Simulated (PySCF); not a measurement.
# CH₇B₂N: NMR shifts at several levels of theory

Aim: compute the NMR shifts of CH₇B₂N (`BCBN`) at several levels, and see how far they spread and what each costs.

The runs use PySCF 2.14.0, with density-fitted response routines of our own; the level of theory stands in each step. All values are computed, except where a source is named. Atoms count from 0, in the outputs and in this text.

## (1) The starting structure

11 atoms, charge 0, multiplicity 1; geometry from: PBE0-D3(BJ)/def2-SVP.

Bonds of the start (Å): B0–C1 1.54, C1–B2 1.59, B2–N3 1.39, B0–H4 1.21, B0–H5 1.21, C1–H6 1.10, C1–H7 1.10, B2–H8 1.21, N3–H9 1.01, N3–H10 1.01.

## (2) Nuclear shieldings: PBE0/pcSseg-2

The job: settings as JSON, then the geometry in Å.

```
{"job": {"kind": "nmr", "xc": "PBE0", "basis": "pcSseg-2", "pop": false}, "charge": 0, "multiplicity": 1}
B     -1.557648     0.234477    -0.317752
C     -0.578826    -0.629889     0.503104
B      0.750382    -0.436364    -0.355554
N      1.598566     0.645905    -0.133137
H     -1.781368     1.385906    -0.008799
H     -2.061161    -0.187229    -1.336533
H     -0.421680    -0.271285     1.531719
H     -0.822876    -1.702622     0.477579
H      1.038733    -1.202741    -1.247902
H      2.446531     0.794237    -0.663573
H      1.430659     1.350235     0.575016
```

With the program's defaults for keys left out, this is: GIAO PBE0/pcSseg-2 NMR shielding, non-relativistic, gas phase.

On the command line:

```bash
OMP_NUM_THREADS=1 python probes_run.py task.json out
```

The driver reads the jobs from task.json and runs them one after another.

The program printed:

```text
coarse grid: 8664 points
cycle   1  E = -146.6043136991  dE =  1.183e-01  |g| = 4.453e-01  |ddm| = 2.018e+00
cycle   2  E = -146.5909760745  dE =  1.334e-02  |g| = 5.126e-01  |ddm| = 6.188e-01
cycle   3  E = -146.6541924340  dE = -6.322e-02  |g| = 4.799e-02  |ddm| = 3.229e-01
cycle   4  E = -146.6546065879  dE = -4.142e-04  |g| = 2.721e-02  |ddm| = 4.361e-02
cycle   5  E = -146.6547786502  dE = -1.721e-04  |g| = 5.854e-03  |ddm| = 1.668e-02
cycle   6  E = -146.6547867532  dE = -8.103e-06  |g| = 1.280e-03  |ddm| = 4.310e-03
final grid: 82224 points
cycle   7  E = -146.6609091055  dE = -6.939e-05  |g| = 7.115e-03  |ddm| = 3.297e-02
cycle   8  E = -146.6609029944  dE =  6.111e-06  |g| = 8.875e-03  |ddm| = 8.938e-03
cycle   9  E = -146.6609213589  dE = -1.836e-05  |g| = 5.519e-04  |ddm| = 4.840e-03
cycle  10  E = -146.6609214090  dE = -5.010e-08  |g| = 3.452e-04  |ddm| = 4.786e-04
cycle  11  E = -146.6609214355  dE = -2.648e-08  |g| = 3.818e-05  |ddm| = 1.772e-04
cycle  12  E = -146.6609214359  dE = -3.951e-10  |g| = 1.073e-05  |ddm| = 3.971e-05
converged SCF energy = -146.6609214359

GIAO shielding tensors (ppm)
atom      isotropic    diamagn.    paramagn.     s11        s22        s33       span
  0 B       16.192     192.460    -176.268    -62.815    -18.828    130.217    193.032
  1 C      138.492     247.471    -108.979     70.394    150.330    194.754    124.360
  2 B       58.281     194.073    -135.792     21.120     39.834    113.891     92.771
  3 N      137.881     318.865    -180.984     27.664    177.065    208.913    181.248
  4 H       23.964      30.213      -6.249     17.209     26.432     28.252     11.043
  5 H       23.921      29.466      -5.545     17.518     26.652     27.593     10.075
  6 H       28.636      31.316      -2.680     26.446     27.397     32.065      5.619
  7 H       28.186      29.284      -1.097     25.596     27.546     31.418      5.822
  8 H       26.237      30.005      -3.768     25.232     25.983     27.495      2.263
  9 H       26.983      30.178      -3.194     22.725     23.947     34.278     11.552
 10 H       27.113      32.536      -5.423     23.285     25.428     32.626      9.341
```

It took 18 s on 1 thread of Arm Neoverse V1, shared host; peak memory 0.9 GiB.

The references, computed at this level on geometries of the same kind, shield at (ppm): ¹H TMS 31.25, ¹³C TMS 184.1, ¹⁵N NH3 261.7, ¹¹B BF3·OEt2 99.1. Their shielding less the atom's gives the shift. The references are single molecules in the gas phase, so shifts against H2O, NH3, PH3, H3PO4 or CFCl3 are not on the usual liquid scales and can be off by tens of ppm. Atoms listed in one row are averaged.

```tsv
atoms	environment	σ (ppm)	δ (ppm)
C1	sp3 CH2 bonded to 2 B	138.5	45.6
H4, H5	hydrogen on a boron bonded to C	23.94	7.30
H8	hydrogen on a boron bonded to C, N	26.24	5.01
H9, H10	hydrogen on a nitrogen bonded to B	27.05	4.20
H6, H7	hydrogen on an sp3 CH2 bonded to 2 B	28.41	2.83
B0	boron bonded to C, 2 H	16.2	82.9
B2	boron bonded to C, N, H	58.3	40.8
N3	nitrogen bonded to B, 2 H	137.9	123.8
```

## (3) Shielding tensors: mPW1PW91/pcSseg-2

The job, as its differences from that of step 2:

```diff
@@ -1,2 +1,2 @@
-{"job": {"kind": "nmr", "xc": "PBE0", "basis": "pcSseg-2", "pop": false}, "charge": 0, "multiplicity": 1}
+{"job": {"kind": "nmr", "xc": "mPW1PW91", "basis": "pcSseg-2", "pop": false}, "charge": 0, "multiplicity": 1}
 B     -1.557648     0.234477    -0.317752
```

Level: GIAO mPW1PW91/pcSseg-2 NMR shielding, non-relativistic, gas phase.

The program printed:

```text
coarse grid: 8664 points
cycle   1  E = -146.7602124802  dE =  1.179e-01  |g| = 4.527e-01  |ddm| = 2.007e+00
cycle   2  E = -146.7465038682  dE =  1.371e-02  |g| = 5.206e-01  |ddm| = 6.204e-01
cycle   3  E = -146.8111599290  dE = -6.466e-02  |g| = 4.953e-02  |ddm| = 3.267e-01
cycle   4  E = -146.8115979569  dE = -4.380e-04  |g| = 2.799e-02  |ddm| = 4.408e-02
cycle   5  E = -146.8117800377  dE = -1.821e-04  |g| = 5.753e-03  |ddm| = 1.707e-02
cycle   6  E = -146.8117879751  dE = -7.937e-06  |g| = 1.266e-03  |ddm| = 4.283e-03
final grid: 82224 points
cycle   7  E = -146.8178697862  dE = -6.533e-05  |g| = 5.657e-03  |ddm| = 3.221e-02
cycle   8  E = -146.8178663373  dE =  3.449e-06  |g| = 6.921e-03  |ddm| = 7.292e-03
cycle   9  E = -146.8178776936  dE = -1.136e-05  |g| = 3.902e-04  |ddm| = 3.875e-03
cycle  10  E = -146.8178777084  dE = -1.483e-08  |g| = 3.277e-04  |ddm| = 3.849e-04
cycle  11  E = -146.8178777324  dE = -2.391e-08  |g| = 3.281e-05  |ddm| = 1.672e-04
cycle  12  E = -146.8178777326  dE = -2.811e-10  |g| = 9.175e-06  |ddm| = 3.364e-05
converged SCF energy = -146.8178777326

GIAO shielding tensors (ppm)
atom      isotropic    diamagn.    paramagn.     s11        s22        s33       span
  0 B       16.917     192.913    -175.995    -61.746    -17.218    129.716    191.462
  1 C      138.505     247.483    -108.977     70.966    150.404    194.146    123.179
  2 B       58.211     194.550    -136.339     20.971     40.058    113.603     92.632
  3 N      137.850     318.735    -180.885     28.008    177.125    208.417    180.409
  4 H       24.079      30.301      -6.222     17.389     26.514     28.334     10.945
  5 H       24.037      29.555      -5.518     17.695     26.737     27.680      9.984
  6 H       28.729      31.350      -2.621     26.530     27.517     32.141      5.611
  7 H       28.286      29.327      -1.041     25.688     27.645     31.525      5.837
  8 H       26.316      30.028      -3.712     25.320     26.056     27.572      2.252
  9 H       27.060      30.220      -3.160     22.797     24.054     34.330     11.532
 10 H       27.187      32.573      -5.387     23.334     25.541     32.685      9.351
```

Run time: 18 s. Hardware: 1 thread of Arm Neoverse V1, shared host; peak memory 0.9 GiB.

Key values: δ C1 45.0, B0 82.2, B2 40.9, N3 122.6, H4 7.23, H8 4.98 ppm (means over like atoms).

## (4) Nuclear shieldings: WP04/pcSseg-2

The job, as its differences from that of step 3:

```diff
@@ -1,2 +1,2 @@
-{"job": {"kind": "nmr", "xc": "mPW1PW91", "basis": "pcSseg-2", "pop": false}, "charge": 0, "multiplicity": 1}
+{"job": {"kind": "nmr", "xc": "WP04", "basis": "pcSseg-2", "pop": false}, "charge": 0, "multiplicity": 1}
 B     -1.557648     0.234477    -0.317752
```

Level: GIAO WP04/pcSseg-2 NMR shielding, non-relativistic, gas phase.

The program printed:

```text
coarse grid: 8664 points
cycle   1  E = -150.6794982945  dE =  6.948e-02  |g| = 7.352e-01  |ddm| = 1.928e+00
cycle   2  E = -150.5591105532  dE =  1.204e-01  |g| = 1.009e+00  |ddm| = 9.785e-01
cycle   3  E = -150.8000275280  dE = -2.409e-01  |g| = 1.222e-01  |ddm| = 5.922e-01
cycle   4  E = -150.8031025320  dE = -3.075e-03  |g| = 5.278e-02  |ddm| = 9.364e-02
cycle   5  E = -150.8037695466  dE = -6.670e-04  |g| = 9.684e-03  |ddm| = 3.305e-02
cycle   6  E = -150.8037941115  dE = -2.456e-05  |g| = 2.610e-03  |ddm| = 8.977e-03
cycle   7  E = -150.8037959965  dE = -1.885e-06  |g| = 4.788e-04  |ddm| = 2.250e-03
final grid: 82224 points
cycle   8  E = -150.8172946324  dE = -1.185e-04  |g| = 8.560e-03  |ddm| = 4.619e-02
cycle   9  E = -150.8172790280  dE =  1.560e-05  |g| = 1.199e-02  |ddm| = 1.075e-02
cycle  10  E = -150.8173112514  dE = -3.222e-05  |g| = 1.068e-03  |ddm| = 6.214e-03
cycle  11  E = -150.8173114378  dE = -1.864e-07  |g| = 6.190e-04  |ddm| = 9.001e-04
cycle  12  E = -150.8173115263  dE = -8.852e-08  |g| = 8.689e-05  |ddm| = 3.321e-04
cycle  13  E = -150.8173115284  dE = -2.046e-09  |g| = 2.019e-05  |ddm| = 8.155e-05
cycle  14  E = -150.8173115285  dE = -1.162e-10  |g| = 3.162e-06  |ddm| = 1.800e-05
converged SCF energy = -150.8173115285

GIAO shielding tensors (ppm)
atom      isotropic    diamagn.    paramagn.     s11        s22        s33       span
  0 B       15.695     192.128    -176.433    -59.872    -12.581    119.537    179.409
  1 C      134.453     245.402    -110.948     76.003    145.294    182.062    106.059
  2 B       51.517     192.821    -141.304     13.456     35.638    105.456     92.000
  3 N      136.611     318.698    -182.086     36.348    176.006    197.480    161.132
  4 H       25.370      30.960      -5.590     19.343     27.505     29.261      9.918
  5 H       25.340      30.179      -4.838     19.640     27.727     28.654      9.014
  6 H       29.551      31.691      -2.141     27.266     28.652     32.734      5.468
  7 H       29.112      29.716      -0.604     26.500     28.493     32.343      5.842
  8 H       27.220      30.851      -3.631     26.309     26.877     28.473      2.163
  9 H       27.628      30.392      -2.764     23.320     24.900     34.666     11.346
 10 H       27.739      32.637      -4.898     23.713     26.430     33.075      9.361
```

Wall time 20 s (1 thread of Arm Neoverse V1, shared host); peak memory 0.9 GiB.

In short: δ C1 37.6, B0 78.5, B2 42.7, N3 108.1, H4 6.26, H8 4.39 ppm (means over like atoms).

## (5) NMR shieldings: B97-2/pcSseg-2

The job, as its differences from that of step 4:

```diff
@@ -1,2 +1,2 @@
-{"job": {"kind": "nmr", "xc": "WP04", "basis": "pcSseg-2", "pop": false}, "charge": 0, "multiplicity": 1}
+{"job": {"kind": "nmr", "xc": "B97-2", "basis": "pcSseg-2", "pop": false}, "charge": 0, "multiplicity": 1}
 B     -1.557648     0.234477    -0.317752
```

Method: GIAO B97-2/pcSseg-2 NMR shielding, non-relativistic, gas phase.

The program printed:

```text
coarse grid: 8664 points
cycle   1  E = -146.7454950176  dE =  1.009e-01  |g| = 4.613e-01  |ddm| = 2.021e+00
cycle   2  E = -146.7258682314  dE =  1.963e-02  |g| = 5.493e-01  |ddm| = 6.408e-01
cycle   3  E = -146.7985851787  dE = -7.272e-02  |g| = 5.294e-02  |ddm| = 3.478e-01
cycle   4  E = -146.7991034804  dE = -5.183e-04  |g| = 2.960e-02  |ddm| = 4.812e-02
cycle   5  E = -146.7993101354  dE = -2.067e-04  |g| = 6.046e-03  |ddm| = 1.805e-02
cycle   6  E = -146.7993190406  dE = -8.905e-06  |g| = 1.395e-03  |ddm| = 4.701e-03
final grid: 82224 points
cycle   7  E = -146.8032755500  dE = -8.327e-05  |g| = 3.501e-03  |ddm| = 4.018e-02
cycle   8  E = -146.8032744358  dE =  1.114e-06  |g| = 4.041e-03  |ddm| = 5.404e-03
cycle   9  E = -146.8032789074  dE = -4.472e-06  |g| = 4.539e-04  |ddm| = 2.793e-03
cycle  10  E = -146.8032789339  dE = -2.651e-08  |g| = 2.949e-04  |ddm| = 3.874e-04
cycle  11  E = -146.8032789525  dE = -1.857e-08  |g| = 5.705e-05  |ddm| = 1.587e-04
cycle  12  E = -146.8032789532  dE = -7.092e-10  |g| = 1.100e-05  |ddm| = 4.071e-05
converged SCF energy = -146.8032789532

GIAO shielding tensors (ppm)
atom      isotropic    diamagn.    paramagn.     s11        s22        s33       span
  0 B       21.807     192.914    -171.107    -54.069     -9.902    129.393    183.463
  1 C      140.849     247.642    -106.793     77.061    151.683    193.803    116.742
  2 B       60.588     194.680    -134.092     24.401     43.890    113.473     89.072
  3 N      141.332     319.009    -177.676     35.946    180.049    208.002    172.056
  4 H       24.312      30.459      -6.147     17.846     26.632     28.459     10.613
  5 H       24.268      29.660      -5.392     18.147     26.847     27.811      9.664
  6 H       28.889      31.465      -2.576     26.660     27.688     32.318      5.658
  7 H       28.442      29.334      -0.892     25.834     27.748     31.745      5.911
  8 H       26.456      30.170      -3.714     25.456     26.250     27.662      2.205
  9 H       27.184      30.277      -3.093     22.896     24.130     34.525     11.630
 10 H       27.319      32.713      -5.393     23.439     25.655     32.863      9.423
```

Run time: 18 s. Hardware: 1 thread of Arm Neoverse V1, shared host; peak memory 0.9 GiB.

In short: δ C1 42.6, B0 78.3, B2 39.5, N3 118.3, H4 7.07, H8 4.90 ppm (means over like atoms).

## (6) Nuclear shieldings: BHandHLYP/pcSseg-2

The job, as its differences from that of step 5:

```diff
@@ -1,2 +1,2 @@
-{"job": {"kind": "nmr", "xc": "B97-2", "basis": "pcSseg-2", "pop": false}, "charge": 0, "multiplicity": 1}
+{"job": {"kind": "nmr", "xc": "BHandHLYP", "basis": "pcSseg-2", "pop": false}, "charge": 0, "multiplicity": 1}
 B     -1.557648     0.234477    -0.317752
```

Level: GIAO BHandHLYP/pcSseg-2 NMR shielding, non-relativistic, gas phase.

The program printed:

```text
coarse grid: 8664 points
cycle   1  E = -146.7250141547  dE =  1.995e-01  |g| = 3.750e-01  |ddm| = 1.980e+00
cycle   2  E = -146.7426001482  dE = -1.759e-02  |g| = 2.964e-01  |ddm| = 4.512e-01
cycle   3  E = -146.7621780619  dE = -1.958e-02  |g| = 4.441e-02  |ddm| = 1.726e-01
cycle   4  E = -146.7625830257  dE = -4.050e-04  |g| = 1.976e-02  |ddm| = 3.721e-02
cycle   5  E = -146.7626720418  dE = -8.902e-05  |g| = 3.286e-03  |ddm| = 1.232e-02
cycle   6  E = -146.7626749979  dE = -2.956e-06  |g| = 6.900e-04  |ddm| = 2.444e-03
final grid: 82224 points
cycle   7  E = -146.7698587662  dE = -2.761e-05  |g| = 3.272e-03  |ddm| = 2.140e-02
cycle   8  E = -146.7698592001  dE = -4.339e-07  |g| = 3.044e-03  |ddm| = 3.331e-03
cycle   9  E = -146.7698611882  dE = -1.988e-06  |g| = 2.224e-04  |ddm| = 1.528e-03
cycle  10  E = -146.7698611954  dE = -7.251e-09  |g| = 1.642e-04  |ddm| = 2.088e-04
cycle  11  E = -146.7698612014  dE = -5.926e-09  |g| = 1.504e-05  |ddm| = 8.803e-05
cycle  12  E = -146.7698612015  dE = -1.006e-10  |g| = 7.471e-06  |ddm| = 1.813e-05
converged SCF energy = -146.7698612015

GIAO shielding tensors (ppm)
atom      isotropic    diamagn.    paramagn.     s11        s22        s33       span
  0 B       20.976     190.571    -169.594    -57.211    -10.118    130.258    187.469
  1 C      143.328     245.454    -102.126     79.228    155.052    195.704    116.476
  2 B       59.824     191.683    -131.859     21.150     43.449    114.871     93.720
  3 N      145.255     318.124    -172.869     38.382    186.525    210.860    172.478
  4 H       24.460      30.199      -5.739     18.077     26.748     28.555     10.478
  5 H       24.425      29.473      -5.049     18.398     26.987     27.888      9.490
  6 H       29.201      31.457      -2.256     26.820     28.226     32.557      5.736
  7 H       28.764      29.489      -0.725     25.967     28.160     32.165      6.198
  8 H       26.585      30.104      -3.519     25.459     26.465     27.830      2.370
  9 H       27.390      30.482      -3.092     22.823     24.313     35.034     12.210
 10 H       27.510      32.670      -5.160     23.307     25.906     33.317     10.010
```

It took 20 s on 1 thread of Arm Neoverse V1, shared host; peak memory 0.9 GiB.

This run: δ C1 40.9, B0 82.6, B2 43.7, N3 114.5, H4 7.01, H8 4.86 ppm (means over like atoms).

## (7) NMR shieldings: CAM-B3LYP/pcSseg-2

The job, as its differences from that of step 6:

```diff
@@ -1,2 +1,2 @@
-{"job": {"kind": "nmr", "xc": "BHandHLYP", "basis": "pcSseg-2", "pop": false}, "charge": 0, "multiplicity": 1}
+{"job": {"kind": "nmr", "xc": "CAM-B3LYP", "basis": "pcSseg-2", "pop": false}, "charge": 0, "multiplicity": 1}
 B     -1.557648     0.234477    -0.317752
```

Level: GIAO CAM-B3LYP/pcSseg-2 NMR shielding, non-relativistic, gas phase.

The program printed:

```text
coarse grid: 8664 points
cycle   1  E = -146.7185399981  dE =  2.054e-01  |g| = 4.082e-01  |ddm| = 1.985e+00
cycle   2  E = -146.7296559288  dE = -1.112e-02  |g| = 3.779e-01  |ddm| = 4.677e-01
cycle   3  E = -146.7601436951  dE = -3.049e-02  |g| = 4.451e-02  |ddm| = 1.970e-01
cycle   4  E = -146.7604977713  dE = -3.541e-04  |g| = 2.537e-02  |ddm| = 3.669e-02
cycle   5  E = -146.7606411273  dE = -1.434e-04  |g| = 3.677e-03  |ddm| = 1.552e-02
cycle   6  E = -146.7606449057  dE = -3.778e-06  |g| = 7.823e-04  |ddm| = 3.148e-03
final grid: 82224 points
cycle   7  E = -146.7707823283  dE = -4.528e-05  |g| = 4.471e-03  |ddm| = 2.250e-02
cycle   8  E = -146.7707823227  dE =  5.615e-09  |g| = 4.572e-03  |ddm| = 4.384e-03
cycle   9  E = -146.7707866366  dE = -4.314e-06  |g| = 3.519e-04  |ddm| = 2.163e-03
cycle  10  E = -146.7707866529  dE = -1.635e-08  |g| = 2.428e-04  |ddm| = 2.900e-04
cycle  11  E = -146.7707866657  dE = -1.278e-08  |g| = 1.832e-05  |ddm| = 1.306e-04
cycle  12  E = -146.7707866659  dE = -1.439e-10  |g| = 8.578e-06  |ddm| = 2.437e-05
converged SCF energy = -146.7707866659

GIAO shielding tensors (ppm)
atom      isotropic    diamagn.    paramagn.     s11        s22        s33       span
  0 B       11.319     190.073    -178.753    -70.949    -24.543    129.450    200.400
  1 C      137.864     244.353    -106.488     69.927    149.914    193.753    123.825
  2 B       54.699     190.860    -136.161     15.100     35.855    113.140     98.039
  3 N      140.188     316.607    -176.419     31.637    180.617    208.310    176.672
  4 H       24.082      29.925      -5.843     17.265     26.604     28.377     11.113
  5 H       24.039      29.304      -5.265     17.577     26.835     27.703     10.126
  6 H       28.875      31.272      -2.397     26.648     27.805     32.172      5.524
  7 H       28.422      29.521      -1.099     25.782     27.903     31.580      5.798
  8 H       26.353      30.015      -3.662     25.333     26.060     27.666      2.333
  9 H       27.159      30.428      -3.269     22.873     24.071     34.534     11.661
 10 H       27.294      32.363      -5.070     23.406     25.592     32.883      9.478
```

Run time: 26 s. Hardware: 1 thread of Arm Neoverse V1, shared host; peak memory 1 GiB.

In short: δ C1 44.7, B0 86.6, B2 43.2, N3 121.6, H4 7.28, H8 4.98 ppm (means over like atoms).

## (8) Nuclear shieldings: wB97X-D/pcSseg-2

The job, as its differences from that of step 7:

```diff
@@ -1,2 +1,2 @@
-{"job": {"kind": "nmr", "xc": "CAM-B3LYP", "basis": "pcSseg-2", "pop": false}, "charge": 0, "multiplicity": 1}
+{"job": {"kind": "nmr", "xc": "wB97X-D", "basis": "pcSseg-2", "pop": false}, "charge": 0, "multiplicity": 1}
 B     -1.557648     0.234477    -0.317752
```

With the program's defaults for keys left out, this is: GIAO wB97X-D/pcSseg-2 NMR shielding, non-relativistic, gas phase.

The program printed:

```text
coarse grid: 8664 points
cycle   1  E = -146.7660924091  dE =  2.371e-01  |g| = 3.825e-01  |ddm| = 1.993e+00
cycle   2  E = -146.7843854052  dE = -1.829e-02  |g| = 3.110e-01  |ddm| = 3.832e-01
cycle   3  E = -146.8041278810  dE = -1.974e-02  |g| = 4.131e-02  |ddm| = 1.503e-01
cycle   4  E = -146.8045171532  dE = -3.893e-04  |g| = 2.165e-02  |ddm| = 3.721e-02
cycle   5  E = -146.8046248686  dE = -1.077e-04  |g| = 3.325e-03  |ddm| = 1.457e-02
cycle   6  E = -146.8046287236  dE = -3.855e-06  |g| = 7.796e-04  |ddm| = 3.631e-03
final grid: 82224 points
cycle   7  E = -146.8112993531  dE = -2.029e-04  |g| = 8.403e-03  |ddm| = 4.791e-02
cycle   8  E = -146.8113044858  dE = -5.133e-06  |g| = 7.686e-03  |ddm| = 8.673e-03
cycle   9  E = -146.8113161839  dE = -1.170e-05  |g| = 7.328e-04  |ddm| = 3.540e-03
cycle  10  E = -146.8113163290  dE = -1.450e-07  |g| = 5.005e-04  |ddm| = 8.596e-04
cycle  11  E = -146.8113163968  dE = -6.786e-08  |g| = 7.293e-05  |ddm| = 3.304e-04
cycle  12  E = -146.8113164019  dE = -5.095e-09  |g| = 2.710e-05  |ddm| = 1.324e-04
cycle  13  E = -146.8113164025  dE = -5.656e-10  |g| = 7.021e-06  |ddm| = 3.968e-05
converged SCF energy = -146.8113164025

GIAO shielding tensors (ppm)
atom      isotropic    diamagn.    paramagn.     s11        s22        s33       span
  0 B       20.489     192.471    -171.981    -57.184    -12.241    130.893    188.077
  1 C      142.083     247.295    -105.212     76.807    153.508    195.934    119.128
  2 B       59.116     193.674    -134.559     21.051     41.288    115.008     93.958
  3 N      142.391     318.418    -176.027     35.583    181.445    210.145    174.562
  4 H       24.254      30.221      -5.967     17.745     26.612     28.406     10.661
  5 H       24.210      29.469      -5.259     18.045     26.837     27.747      9.702
  6 H       28.949      31.539      -2.590     26.640     27.817     32.390      5.751
  7 H       28.503      29.531      -1.028     25.805     27.818     31.886      6.081
  8 H       26.392      30.064      -3.672     25.368     26.172     27.637      2.269
  9 H       27.215      30.366      -3.150     22.904     24.128     34.614     11.709
 10 H       27.326      32.586      -5.260     23.368     25.660     32.949      9.581
```

It took 25 s on 1 thread of Arm Neoverse V1, shared host; peak memory 0.97 GiB.

In short: δ C1 42.3, B0 79.5, B2 40.8, N3 117.7, H4 7.12, H8 4.96 ppm (means over like atoms).

(Part 1 of 2 ends here.)
